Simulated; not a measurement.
# C3H12AlN: the cost of one run

Method: DFT PBE+D4, Gaussian basis def2-SVP, and further levels as typed in the inputs.

**1. Starting point**

Bond lengths (14 of 16 bonds, heavy atoms first): Al1–N6 2.088 Å, C5–N6 1.477 Å, N6–C7 1.477 Å, N6–C8 1.477 Å, Al1–H2 1.603 Å, Al1–H3 1.603 Å, Al1–H4 1.603 Å, C5–H9 1.098 Å, C5–H10 1.098 Å, C5–H11 1.105 Å, C7–H12 1.098 Å, C7–H13 1.105 Å, C7–H14 1.098 Å, C8–H15 1.105 Å. Angles (14 of 30 angles, heavy atoms first): Al1–N6–C5 108.7°, Al1–N6–C7 108.7°, Al1–N6–C8 108.6°, C5–N6–C7 110.3°, C5–N6–C8 110.3°, C7–N6–C8 110.3°, H2–Al1–N6 99.8°, H3–Al1–N6 99.8°, H4–Al1–N6 99.8°, N6–C5–H9 109.4°, N6–C5–H10 109.4°, N6–C5–H11 110.7°, N6–C7–H12 109.4°, N6–C7–H13 110.7°.

Coordinates:

```xyz
17

Al    0.0069   -0.0078   -0.0026
H     1.4885    0.5444   -0.2693
H    -1.2099    1.0000   -0.2759
H    -0.2553   -1.5649   -0.2815
C    -1.3126   -0.5034    2.5525
N     0.0009   -0.0146    2.0855
C     1.0777   -0.9086    2.5581
C     0.2335    1.3639    2.5627
H    -1.4830   -1.5166    2.1645
H    -2.1032    0.1564    2.1709
H    -1.3527   -0.5224    3.6561
H     0.9043   -1.9225    2.1734
H     1.1066   -0.9360    3.6619
H     2.0430   -0.5489    2.1775
H     0.2352    1.4004    3.6666
H    -0.5580    2.0209    2.1779
H     1.2009    1.7214    2.1852
```

**2. Relaxing the atoms: C3H12AlN**

The input, input.yaml:

```yaml
relax:
  f_tol: 0.001
  max_steps: 200
crystal:
  periodic: [false, false, false]
  atoms:
    - { symbol: Al, position_ang: [0.00694, -0.007775, -0.002551] }
    - { symbol: H, position_ang: [1.488494, 0.544414, -0.269269] }
    - { symbol: H, position_ang: [-1.209949, 0.999958, -0.275926] }
    - { symbol: H, position_ang: [-0.255283, -1.564856, -0.281469] }
    - { symbol: C, position_ang: [-1.312568, -0.503424, 2.552487] }
    - { symbol: "N", position_ang: [0.000876, -0.014608, 2.085451] }
    - { symbol: C, position_ang: [1.0777, -0.908642, 2.558141] }
    - { symbol: C, position_ang: [0.233524, 1.363932, 2.56267] }
    - { symbol: H, position_ang: [-1.482962, -1.516571, 2.16452] }
    - { symbol: H, position_ang: [-2.103224, 0.156361, 2.170949] }
    - { symbol: H, position_ang: [-1.352725, -0.522443, 3.656109] }
    - { symbol: H, position_ang: [0.90432, -1.922491, 2.173358] }
    - { symbol: H, position_ang: [1.106649, -0.936022, 3.661937] }
    - { symbol: H, position_ang: [2.04296, -0.548854, 2.177527] }
    - { symbol: H, position_ang: [0.235224, 1.400413, 3.666583] }
    - { symbol: H, position_ang: [-0.557982, 2.020857, 2.177933] }
    - { symbol: H, position_ang: [1.200891, 1.721358, 2.185203] }
basis:
  gaussian: { orbitals: def2-SVP }
hamiltonian:
  xc: pbe
  dispersion: d4
```

Launch:

```sh
> dft run input.yaml --threads 8 --pin off --max-ram 16384MiB --backend cpu --events-out ev --progress --plain --runs-dir out
```

**Question.** How long does this run take on 8 threads of Intel Xeon Platinum 8375C at 2.90GHz (Ice Lake), shared host, and how much memory does it need?

About 6.2 s, with a peak of 0.21 GiB.
